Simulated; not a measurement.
# Cu3Re3Bi: one candidate structure

Aim: relax Cu3Re3Bi from this start, Ca3PCl3 type (Pm-3m, No. 221), and see where it ends.

Method: DFT PBE, scalar-relativistic, plane waves, PAW.

## (1) The starting structure

Symmetry: Pm-3m, No. 221, cubic system. Conventional cell: a = 4.911 Å, b = 4.911 Å, c = 4.911 Å, α = 90.00°, β = 90.00°, γ = 90.00°. Cu (site symmetry 4/mmm) is surrounded by 4 Re at 2.46 Å and 2 Bi at 2.46 Å. Re (site symmetry 4/mmm) is surrounded by 4 Cu at 2.46 Å. Bi (site symmetry m-3m) has 6 Cu at 2.46 Å in its first shell of neighbours.

As a file:

```cif
data_structure
_symmetry_space_group_name_H-M 'Pm-3m'
_symmetry_Int_Tables_number 221
_cell_length_a 4.9105
_cell_length_b 4.9105
_cell_length_c 4.9105
_cell_angle_alpha 90.000
_cell_angle_beta 90.000
_cell_angle_gamma 90.000
_cell_volume 118.41
loop_
_atom_site_label
_atom_site_type_symbol
_atom_site_symmetry_multiplicity
_atom_site_Wyckoff_symbol
_atom_site_fract_x
_atom_site_fract_y
_atom_site_fract_z
_atom_site_occupancy
Cu1 Cu 3 d 0.50000 0.00000 0.00000 1
Re1 Re 3 c 0.00000 0.50000 0.50000 1
Bi1 Bi 1 a 0.00000 0.00000 0.00000 1
```

## (2) A first look at the start

input.yaml reads:

```yaml
crystal:
  lattice:
    - [4.910514292, 0.0, 0.0]
    - [0.0, 4.910514292, 0.0]
    - [0.0, 0.0, 4.910514292]
  atoms:
    - { symbol: Cu, position: [0.5, 0.0, 0.0] }
    - { symbol: Cu, position: [0.0, 0.5, 0.0] }
    - { symbol: Cu, position: [0.0, 0.0, 0.5] }
    - { symbol: Re, position: [0.0, 0.5, 0.5] }
    - { symbol: Re, position: [0.5, 0.0, 0.5] }
    - { symbol: Re, position: [0.5, 0.5, 0.0] }
    - { symbol: Bi, position: [0.0, 0.0, 0.0] }
basis:
  ecutwfc: 420
kpoints:
  mp_grid: { grid: [4, 4, 4] }
hamiltonian:
  xc: pbe
scf:
  occupations: { method: gaussian, width: 0.1 }
  lower_state_search: "off"
output:
  forces: true
  stress: true
  eigenvalues: true
```

Run with:

```
> dft run input.yaml --threads 1 --pin off --max-ram 2560MiB --backend cpu --events-out ev --progress --plain --runs-dir out
```

Standard output (excerpt; [...] marks lines left out):

```text
[...]
SCF converged after 9 iterations
Free energy (F): -64862.763611 eV
[...]
E sigma→0 (E₀):  -64862.738402 eV
Entropy (-TS):   -0.050419 eV (-7.203 meV/atom)
Fermi energy:    16.720718 eV
[...]
--- Forces (eV/Å), atoms counted from 1 ---
  atom   1  Cu     0.00000000    -0.00000000     0.00000000
  atom   2  Cu     0.00000000    -0.00000000    -0.00000000
  atom   3  Cu     0.00000000     0.00000000    -0.00000000
  atom   4  Re     0.00000000    -0.00000000    -0.00000000
  atom   5  Re     0.00000000    -0.00000000    -0.00000000
  atom   6  Re     0.00000000    -0.00000000    -0.00000000
  atom   7  Bi    -0.00000000     0.00000000     0.00000000
[...]
--- Stress (GPa, compression-positive) ---
        8.828451       0.000000       0.000000
        0.000000       8.828451       0.000000
        0.000000       0.000000       8.828451
  P = ⅓ Tr σ = 8.8285 GPa (88.285 kbar)
--- Band table (eV; the first three rows and the last of 10) ---
[...]
```

Run time: 4.8 s. Hardware: 1 thread of Arm Neoverse V2, shared host; peak memory 0.42 GiB.

The probe gives pressure 8.8 GPa, largest force 0.00 eV/Å, gap on this mesh none (metal). Stress or forces are large, so a loose relaxation on a coarse mesh comes first.

## (3) Coarse relaxation

input.yaml, as its differences from that of step 2:

```diff
@@ -26 +26,6 @@
   eigenvalues: true
+relax:
+  adjacent_minimum: "off"
+  f_tol: 0.04
+  max_steps: 70
+  cell: { stress_tol: 0.4 }
```

Run with:

```
> dft run input.yaml --threads 1 --pin off --max-ram 2560MiB --backend cpu --events-out ev --progress --plain --runs-dir out
```

Standard output:

```text
Warning: RAYON_NUM_THREADS=1 ignored (pool sized by the plan → 1); use --threads N
Engine: dft, aarch64-unknown-linux-gnu
Pseudopotentials: kind: paw
Pseudopotential: Cu, paw, valence charge 19, recommended cutoff 420 eV (normal), Cu.paw
Pseudopotential: Re, paw, valence charge 15, recommended cutoff 420 eV (normal), Re.paw
Pseudopotential: Bi, paw, valence charge 15, recommended cutoff 420 eV (normal), Bi.paw
Functional definition: PBE
  parameter kappa = 0.804
  parameter beta = 0.06672455060314922
  exchange = pbe_x(kappa = kappa, mu = beta*pi^2/3)
  correlation = pbe_c(beta = beta)
Crystal: 7 atoms, lattice volume = 118.408 Å³
Basis set: ecut = 420 eV, 2325 PW (Γ), exchange–correlation on 72×72×72 points (8 copies of the dense FFT grid, shifted against one another)
Bands: 71, of which v1, the nominal top of the filled ones, is band 59 counted from 1 (58 counted from 0)
Symmetry: 48 space group operations
Space group: Pm-3m (ITA 221), of the structure as read, at distance tolerance 4.9e-5 Å
k-points: 10 of 64
Non-local potential: Cu, projectors of the file, l = 0: 3, l = 1: 2, l = 2: 3, l = 3: 1
Non-local potential: Re, projectors of the file, l = 0: 3, l = 1: 2, l = 2: 2, l = 3: 1
Non-local potential: Bi, projectors of the file, l = 0: 2, l = 1: 2, l = 2: 2, l = 3: 2
PAW form: soft (Blöchl's): semilocal exchange-correlation on the pseudo side does not see the compensation charge
PAW one-centre angular grid: Cu, 590 points (default); XC on 64 Gauss nodes
PAW one-centre angular grid: Re, 590 points (default); XC on 64 Gauss nodes
PAW one-centre angular grid: Bi, 590 points (default); XC on 64 Gauss nodes
Initial density: superposition of atomic densities (neutral atoms: chi_scale 0, normalization atom), corrected by the library's trained network
Initial wavefunctions: pseudopotential atomic-orbital guess
Functional: x = pbe(κ = 0.804, μ = 0.2195149727645171), c = pbe(β = 0.06672455060314922)
SCF iter   1: F=—  HF=-64862.793091 eV  |F-HF|=—  |Δ(HF+E_count)|=         —  Δρ=9.26e-3  dr2=1.50e-1  ethr=1.77e-3  ⟨swp⟩=5.7  Hψ=2465  notcnv=0  defer=6
preconditioner: auto → Kerker (q_TF=auto, 2.723 Å⁻¹)  [metal: Δε(μ)=0.075 eV  Ē_g=9.158 eV  σ=0.100 eV  W_gap=0.40  n_scr=32 (ndim 8)  ℏωp=28.3 eV  f_vac=0.000  D(μ)=9.09/eV (n_scr^D=92)]
SCF iter   2: F=—  HF=-64862.775684 eV  |F-HF|=—  |Δ(HF+E_count)|=   1.74e-2  Δρ=5.40e-3  dr2=5.97e-2  ethr=1.28e-4  ⟨swp⟩=1.0  Hψ=820  notcnv=0  defer=9
SCF iter   3: F=—  HF=-64862.764389 eV  |F-HF|=—  |Δ(HF+E_count)|=   1.13e-2  Δρ=9.96e-4  dr2=2.29e-3  ethr=5.11e-5  ⟨swp⟩=2.0  Hψ=929  notcnv=0  defer=9
SCF iter   4: F=—  HF=-64862.763839 eV  |F-HF|=—  |Δ(HF+E_count)|=   5.51e-4  Δρ=8.47e-4  dr2=7.86e-4  ethr=1.96e-6  ⟨swp⟩=2.1  Hψ=1023  notcnv=0  defer=9
SCF iter   5: F=—  HF=-64862.763629 eV  |F-HF|=—  |Δ(HF+E_count)|=   2.10e-4  Δρ=4.02e-4  dr2=2.00e-4  ethr=6.71e-7  ⟨swp⟩=2.0  Hψ=933  notcnv=0  defer=9
SCF iter   6: F=—  HF=-64862.763600 eV  |F-HF|=—  |Δ(HF+E_count)|=   2.89e-5  Δρ=1.01e-4  dr2=1.31e-5  ethr=1.71e-7  ⟨swp⟩=2.2  Hψ=895  notcnv=0  defer=9
SCF iter   7: F=—  HF=-64862.763611 eV  |F-HF|=—  |Δ(HF+E_count)|=   1.14e-5  Δρ=2.59e-5  dr2=1.46e-6  ethr=1.12e-8  ⟨swp⟩=2.2  Hψ=968  notcnv=0  defer=9
SCF iter   8: F=—  HF=-64862.763611 eV  |F-HF|=—  |Δ(HF+E_count)|=   3.55e-8  Δρ=1.46e-5  dr2=2.45e-7  ethr=1.25e-9  ⟨swp⟩=2.0  Hψ=1004  notcnv=0  defer=9
SCF iter   9: F=-64862.763611 eV  HF=-64862.763611 eV  |F-HF|=8.59e-9  |Δ(HF+E_count)|=   2.18e-9  Δρ=2.72e-6  dr2=1.28e-8  ethr=8.55e-11  ⟨swp⟩=9.2  Hψ=2784  notcnv=0
SCF 1 converged in 9 iterations: F = -64862.763611 eV  dr2 = 1.28e-8
relax step   1: F+E_penalty+E_count = -64862.76361126 eV  Δ(F+E_penalty+E_count) = +0.000e0 eV  max|allowed force component| = 5.511e-29 eV/Å  Δτ_max = 0.0000 Å  P = +8.828 GPa  Ω = 118.408 Å³  (9 SCF iters, dr2 threshold 1.00e-7 eV, accepted)
Crystal: 7 atoms, lattice volume = 126.735 Å³
Basis set: ecut = 420 eV, 2517 PW (Γ), exchange–correlation on 72×72×72 points (8 copies of the dense FFT grid, shifted against one another)
Initial density: handed on by an earlier stage of this run
Initial wavefunctions: those handed on with the density
iter 1 solved again at ethr=4.42e-4 eV; its pass at ethr=3.10e-3 eV (dr2=5.17e-1 eV) is discarded
SCF iter   1: F=—  HF=-64863.001568 eV  |F-HF|=—  |Δ(HF+E_count)|=         —  Δρ=2.16e-2  dr2=5.21e-1  ethr=4.42e-4  ⟨swp⟩=1.1  Hψ=2997  notcnv=0
preconditioner: auto → Kerker (q_TF=auto, 2.692 Å⁻¹)  [metal: Δε(μ)=0.066 eV  Ē_g=8.796 eV  σ=0.100 eV  W_gap=0.36  n_scr=32 (ndim 8)  ℏωp=27.4 eV  f_vac=0.000  D(μ)=10.03/eV (n_scr^D=122)]
SCF iter   2: F=—  HF=-64862.938134 eV  |F-HF|=—  |Δ(HF+E_count)|=   6.34e-2  Δρ=3.56e-3  dr2=2.88e-2  ethr=4.42e-4  ⟨swp⟩=2.0  Hψ=1069  notcnv=0
SCF iter   3: F=—  HF=-64862.927614 eV  |F-HF|=—  |Δ(HF+E_count)|=   1.05e-2  Δρ=3.12e-3  dr2=1.97e-2  ethr=2.46e-5  ⟨swp⟩=2.0  Hψ=1016  notcnv=0
SCF iter   4: F=—  HF=-64862.925383 eV  |F-HF|=—  |Δ(HF+E_count)|=   2.23e-3  Δρ=9.86e-4  dr2=8.97e-4  ethr=1.68e-5  ⟨swp⟩=2.0  Hψ=848  notcnv=0
SCF iter   5: F=—  HF=-64862.925772 eV  |F-HF|=—  |Δ(HF+E_count)|=   3.89e-4  Δρ=3.67e-4  dr2=2.89e-4  ethr=7.66e-7  ⟨swp⟩=2.0  Hψ=934  notcnv=0
SCF iter   6: F=—  HF=-64862.925781 eV  |F-HF|=—  |Δ(HF+E_count)|=   9.01e-6  Δρ=9.94e-5  dr2=3.43e-5  ethr=2.47e-7  ⟨swp⟩=1.2  Hψ=677  notcnv=0
SCF iter   7: F=—  HF=-64862.925779 eV  |F-HF|=—  |Δ(HF+E_count)|=   2.79e-6  Δρ=5.76e-5  dr2=4.30e-6  ethr=2.93e-8  ⟨swp⟩=2.0  Hψ=948  notcnv=0
SCF iter   8: F=-64862.925778 eV  HF=-64862.925778 eV  |F-HF|=6.28e-8  |Δ(HF+E_count)|=   5.81e-7  Δρ=6.09e-6  dr2=9.61e-8  ethr=5.98e-10  ⟨swp⟩=9.0  Hψ=2903  notcnv=0
SCF 2 converged in 8 iterations: F = -64862.925778 eV  dr2 = 9.61e-8
relax step   2: F+E_penalty+E_count = -64862.92577788 eV  Δ(F+E_penalty+E_count) = -1.622e-1 eV  max|allowed force component| = 1.991e-29 eV/Å  Δτ_max = 0.0000 Å  P = -1.730 GPa  Ω = 126.735 Å³  energy of the carried Pulay correction = -5.111e-3 eV  (8 SCF iters, dr2 threshold 7.00e-7 eV, accepted)
Crystal: 7 atoms, lattice volume = 125.292 Å³
Basis set: ecut = 420 eV, 2469 PW (Γ), exchange–correlation on 72×72×72 points (8 copies of the dense FFT grid, shifted against one another)
iter 1 solved again at ethr=1.27e-5 eV; its pass at ethr=3.10e-3 eV (dr2=1.48e-2 eV) is discarded
SCF iter   1: F=—  HF=-64862.937310 eV  |F-HF|=—  |Δ(HF+E_count)|=         —  Δρ=3.72e-3  dr2=1.48e-2  ethr=1.27e-5  ⟨swp⟩=1.0  Hψ=2856  notcnv=0
preconditioner: auto → Kerker (q_TF=auto, 2.697 Å⁻¹)  [metal: Δε(μ)=0.070 eV  Ē_g=8.713 eV  σ=0.100 eV  W_gap=0.36  n_scr=32 (ndim 8)  ℏωp=27.6 eV  f_vac=0.000  D(μ)=10.93/eV (n_scr^D=146)]
SCF iter   2: F=—  HF=-64862.935623 eV  |F-HF|=—  |Δ(HF+E_count)|=   1.69e-3  Δρ=7.02e-4  dr2=1.04e-3  ethr=1.27e-5  ⟨swp⟩=2.0  Hψ=807  notcnv=0
SCF iter   3: F=—  HF=-64862.935331 eV  |F-HF|=—  |Δ(HF+E_count)|=   2.92e-4  Δρ=5.25e-4  dr2=5.18e-4  ethr=8.89e-7  ⟨swp⟩=2.0  Hψ=898  notcnv=0
SCF iter   4: F=—  HF=-64862.935281 eV  |F-HF|=—  |Δ(HF+E_count)|=   4.98e-5  Δρ=1.31e-4  dr2=2.20e-5  ethr=4.43e-7  ⟨swp⟩=2.0  Hψ=836  notcnv=0
SCF iter   5: F=—  HF=-64862.935290 eV  |F-HF|=—  |Δ(HF+E_count)|=   9.09e-6  Δρ=2.58e-5  dr2=2.29e-6  ethr=1.88e-8  ⟨swp⟩=2.0  Hψ=1033  notcnv=0
SCF iter   6: F=-64862.935289 eV  HF=-64862.935290 eV  |F-HF|=3.38e-7  |Δ(HF+E_count)|=   2.48e-7  Δρ=1.17e-5  dr2=4.81e-7  ethr=5.98e-10  ⟨swp⟩=5.2  Hψ=2734  notcnv=0
SCF 3 converged in 6 iterations: F = -64862.935289 eV  dr2 = 4.81e-7
relax step   3: F+E_penalty+E_count = -64862.93528928 eV  Δ(F+E_penalty+E_count) = -9.511e-3 eV  max|allowed force component| = 2.584e-29 eV/Å  Δτ_max = 0.0000 Å  P = -0.174 GPa  Ω = 125.292 Å³  energy of the carried Pulay correction = -4.250e-3 eV  (6 SCF iters, dr2 threshold 7.00e-7 eV, accepted)
Initial wavefunctions: pseudopotential atomic-orbital guess (no wavefunctions were taken with the density)
iter 1 solved again at ethr=1.51e-7 eV; its pass at ethr=3.10e-3 eV (dr2=1.77e-4 eV) is discarded
SCF iter   1: F=—  HF=-64862.937321 eV  |F-HF|=—  |Δ(HF+E_count)|=         —  Δρ=6.38e-4  dr2=1.45e-5  ethr=1.51e-7  ⟨swp⟩=3.9  Hψ=4313  notcnv=0
preconditioner: auto → Kerker (q_TF=auto, 2.697 Å⁻¹)  [metal: Δε(μ)=0.074 eV  Ē_g=8.732 eV  σ=0.100 eV  W_gap=0.38  n_scr=32 (ndim 8)  ℏωp=27.6 eV  f_vac=0.000  D(μ)=10.76/eV (n_scr^D=122)]
SCF iter   2: F=—  HF=-64862.938713 eV  |F-HF|=—  |Δ(HF+E_count)|=   1.39e-3  Δρ=3.25e-4  dr2=3.83e-6  ethr=1.24e-8  ⟨swp⟩=1.9  Hψ=825  notcnv=0
SCF iter   3: F=—  HF=-64862.939191 eV  |F-HF|=—  |Δ(HF+E_count)|=   4.78e-4  Δρ=1.18e-5  dr2=1.25e-7  ethr=3.27e-9  ⟨swp⟩=2.0  Hψ=1087  notcnv=0
SCF iter   4: F=—  HF=-64862.939191 eV  |F-HF|=—  |Δ(HF+E_count)|=   2.94e-8  Δρ=4.26e-6  dr2=3.20e-8  ethr=1.07e-10  ⟨swp⟩=2.0  Hψ=966  notcnv=0
SCF iter   5: F=—  HF=-64862.939191 eV  |F-HF|=—  |Δ(HF+E_count)|=   4.37e-9  Δρ=1.68e-6  dr2=8.47e-9  ethr=2.74e-11  ⟨swp⟩=2.0  Hψ=922  notcnv=0
SCF iter   6: F=-64862.939191 eV  HF=-64862.939191 eV  |F-HF|=4.22e-10  |Δ(HF+E_count)|=   2.12e-9  Δρ=6.54e-7  dr2=8.21e-10  ethr=3.83e-12  ⟨swp⟩=4.1  Hψ=2215  notcnv=0
SCF 4 converged in 6 iterations: F = -64862.939191 eV  dr2 = 8.21e-10
relax step   4: F+E_penalty+E_count = -64862.93919143 eV  Δ(F+E_penalty+E_count) = -3.902e-3 eV  max|allowed force component| = 4.130e-29 eV/Å  Δτ_max = 0.0000 Å  P = -0.185 GPa  Ω = 125.292 Å³  stress off target by 1.85e-1 GPa  SCF on the basis re-selected at this cell (its energy is not comparable with the rows above)  (6 SCF iters)
basis re-selected at this cell: Δ(F+E_penalty+E_count) = -3.902e-3 eV, ΔP = -0.011 GPa vs the last step (what re-selecting the basis moved, of the pressure what is left beyond the Pulay correction that the steps carried, after the strain that the cell walked since its last selection, with what the two solves' SCF thresholds leave and, on support functions, any second-order correction that the steps lacked; it is no measure of the basis error at this ecutwfc). This SCF's stress stands 1.85e-1 GPa from its target on what of the cell is left free (relax.cell.stress_tol is 4.00e-1 GPa) and its largest allowed force component is 4.13e-29 eV/Å (relax.f_tol is 4.00e-2 eV/Å): within both
SCF converged after 6 iterations
Free energy (F): -64862.939191 eV
Harris-Foulkes:  -64862.939191 eV  (|F-HF|=4.22e-10)
Internal energy: -64862.885392 eV  (E = F + TS)
E sigma→0 (E₀):  -64862.912292 eV
Entropy (-TS):   -0.053800 eV (-7.686 meV/atom)
Fermi energy:    15.534166 eV
--- Per-component energies (eV) ---
  E_band       = -1789.791576
  E_kinetic    = 2802.497078
  E_local      = -19863.908586  (includes V_loc(G=0)·N_el)
  E_nonlocal   = 1874.817401
  E_hartree    = 8415.716265
  E_xc         = -1620.664221
  E_vxc        = -1389.021887  (∫ρ·V_xc dr)
  E_paw        = -41616.186278  (= ΣΔE_a)
  E_vpaw       = -2045.609002  (= ΣTr[D̂ρ^β])
  E_aug_tail   = 0.000110  (compensation charges beyond the density's cutoff)
  E_ewald      = -14855.157161
  E_smearing   = -0.053800  (= −TS)
  E_closure    = -0.000000  (closes the sum)
  Σ components = -64862.939191   (vs F -64862.939191, Δ=0.00e0)
--- Forces (eV/Å), atoms counted from 1 ---
  atom   1  Cu     0.00000000    -0.00000000     0.00000000
  atom   2  Cu     0.00000000    -0.00000000    -0.00000000
  atom   3  Cu     0.00000000    -0.00000000    -0.00000000
  atom   4  Re     0.00000000     0.00000000     0.00000000
  atom   5  Re     0.00000000     0.00000000     0.00000000
  atom   6  Re    -0.00000000     0.00000000     0.00000000
  atom   7  Bi    -0.00000000     0.00000000    -0.00000000
  max |Σ_I F_I| component: 4.01e-29 eV/Å
--- Stress (GPa, compression-positive) ---
       -0.185167       0.000000       0.000000
        0.000000      -0.185167      -0.000000
        0.000000      -0.000000      -0.185167
  P = ⅓ Tr σ = -0.1852 GPa (-1.852 kbar)
--- Band table (eV; the first three rows and the last of 10) ---
  k-point 0: bands = ["-97.7455", "-97.7454", "-97.7454", "-64.3742", "-64.3715", "-64.3715", "-55.1851", "-55.1851", "-55.1851", "-55.0732", "-55.0732", "-55.0732", "-55.0731", "-55.0731", "-55.0731", "-26.2420", "-26.2420", "-26.2420", "-26.1987", "-26.1987", "-26.1987", "-26.1878", "-26.1878", "-26.1878", "-7.5347", "-7.5347", "-7.3857", "-7.3857", "-7.3857", "2.8973", "9.5966", "10.5284", "10.5284", "10.9586", "10.9586", "10.9586", "11.0816", "11.0816", "11.2234", "11.6575", "11.6575", "11.6575", "12.2431", "12.2431", "12.2431", "12.3412", "12.3412", "12.3412", "12.6772", "12.6772", "12.7119", "14.8627", "14.8627", "14.8627", "14.8966", "15.9046", "15.9046", "15.9046", "16.6263", "16.6263", "16.7482", "16.7482", "16.7482", "17.5211", "18.6306", "18.6306", "18.6306", "19.2071", "19.2071", "19.5244", "19.5244"]
  k-point 1: bands = ["-97.7455", "-97.7454", "-97.7454", "-64.3739", "-64.3719", "-64.3716", "-55.1852", "-55.1851", "-55.1851", "-55.0731", "-55.0731", "-55.0731", "-55.0731", "-55.0729", "-55.0728", "-26.2386", "-26.2386", "-26.2359", "-26.2010", "-26.1999", "-26.1999", "-26.1963", "-26.1901", "-26.1901", "-7.5342", "-7.5221", "-7.3857", "-7.3843", "-7.3843", "3.0870", "9.1502", "10.3141", "10.8577", "10.8577", "10.8723", "11.0481", "11.0903", "11.1657", "11.4302", "11.4816", "11.5690", "11.6183", "11.6183", "12.0299", "12.0299", "12.3431", "12.7188", "12.8521", "12.9279", "12.9279", "13.6869", "14.8772", "14.8930", "14.8930", "15.1546", "15.7085", "15.7085", "15.8235", "15.8308", "16.1018", "16.3102", "16.3102", "16.7352", "16.7444", "17.7521", "18.5222", "18.5222", "18.8879", "19.8347", "20.2149", "20.2149"]
  k-point 2: bands = ["-97.7454", "-97.7454", "-97.7454", "-64.3735", "-64.3724", "-64.3717", "-55.1853", "-55.1850", "-55.1850", "-55.0731", "-55.0731", "-55.0731", "-55.0731", "-55.0727", "-55.0726", "-26.2345", "-26.2345", "-26.2248", "-26.2099", "-26.2033", "-26.2020", "-26.2020", "-26.1921", "-26.1921", "-7.5338", "-7.5094", "-7.3856", "-7.3829", "-7.3829", "3.3093", "8.3886", "10.5055", "10.7327", "10.7327", "11.0175", "11.0704", "11.1006", "11.1953", "11.4227", "11.6329", "11.6329", "11.9520", "12.0878", "12.1002", "12.1002", "12.3449", "12.8594", "13.1739", "13.1739", "13.2372", "13.8160", "13.9646", "14.2629", "14.8938", "14.9962", "14.9962", "15.2336", "15.2336", "15.4673", "15.7424", "16.5405", "16.5405", "16.6913", "16.7407", "17.8402", "17.8402", "18.8202", "19.5727", "19.8866", "21.3157", "21.3157"]
  k-point 9: bands = ["-97.7454", "-97.7454", "-97.7454", "-64.3727", "-64.3727", "-64.3727", "-55.1861", "-55.1849", "-55.1849", "-55.0727", "-55.0727", "-55.0727", "-55.0725", "-55.0725", "-55.0725", "-26.2655", "-26.2291", "-26.2291", "-26.2291", "-26.2045", "-26.2045", "-26.1841", "-26.1841", "-26.1841", "-7.4966", "-7.4966", "-7.3823", "-7.3823", "-7.3823", "3.8395", "9.7269", "9.7269", "9.7269", "11.5418", "11.5418", "11.5418", "11.7307", "11.8467", "11.8467", "11.8467", "11.9187", "11.9187", "11.9187", "12.2586", "12.2586", "12.2586", "12.2729", "12.2729", "12.8786", "12.8786", "12.8786", "13.5959", "13.5959", "13.5959", "14.4190", "14.6946", "14.6946", "14.6946", "15.1346", "15.1346", "16.2473", "16.2733", "16.2733", "16.2733", "17.5461", "17.5461", "17.5461", "22.2312", "22.2312", "22.2312", "24.2107"]
--- Relaxed structure (3 steps of the walk, 3 accepted, 1 SCFs on fresh bases) ---
  F+E_penalty+E_count = -64862.93919143 eV   max|allowed force component| = 4.130e-29 eV/Å   (the final SCF, on the basis selected at the relaxed cell)
  cell:  # Å, volume = 125.2917 Å³
    - [5.003886342366712, 2.5679065925163143e-34, 2.5679065925163143e-34]
    - [2.5679065925163143e-34, 5.003886342366712, 0.0]
    - [2.5679065925163143e-34, 0.0, 5.003886342366712]
  atoms:
    - { symbol: Cu, position: [0.5, -5.735753067857852e-48, 0.0] }
    - { symbol: Cu, position: [-2.230475605866139e-46, 0.5, -1.2111823128760751e-85] }
    - { symbol: Cu, position: [-2.4460073520879738e-46, 3.5883194783410704e-47, 0.5] }
    - { symbol: Re, position: [1.6040864684089321e-46, 0.5, 0.5] }
    - { symbol: Re, position: [0.5, 9.13016424967494e-48, 0.5] }
    - { symbol: Re, position: [0.5, 0.5, -1.189380295991027e-47] }
    - { symbol: Bi, position: [-3.865405686579833e-46, -2.3568252195021225e-47, -5.945144697843193e-48] }
```

Wall time 21 s (1 thread of Arm Neoverse V2, shared host); peak memory 0.44 GiB.

Relaxation path:

| step | E - E(step 1) (eV/cell) | largest force component (eV/Å) | pressure (GPa) | volume (Å³) |
| --- | --- | --- | --- | --- |
| 1 | 0.0000 | 0.0000 | 8.83 | 118.41 |
| 2 | -0.1622 | 0.0000 | -1.73 | 126.74 |
| 3 | -0.1717 | 0.0000 | -0.17 | 125.29 |
| 4 | -0.1756 | 0.0000 | -0.19 | 125.29 |

Step 1 is the start. Step 4 repeats the geometry before it on a plane-wave basis chosen anew for that cell, so its energy need not be comparable with the rows above.

|  | before | after | change |
| --- | --- | --- | --- |
| a (Å) | 4.911 | 5.004 | +1.9 % |
| b (Å) | 4.911 | 5.004 | +1.9 % |
| c (Å) | 4.911 | 5.004 | +1.9 % |
| volume (Å³/atom) | 16.92 | 17.90 | +5.8 % |
| shortest distance (Å) | 2.455 | 2.502 | +1.9 % |
| space group (0.01 Å) | Pm-3m | Pm-3m | same |

The run keeps the 48 symmetry operations of the start, so it could not have lowered the symmetry.

(Part 1 of 2 ends here.)
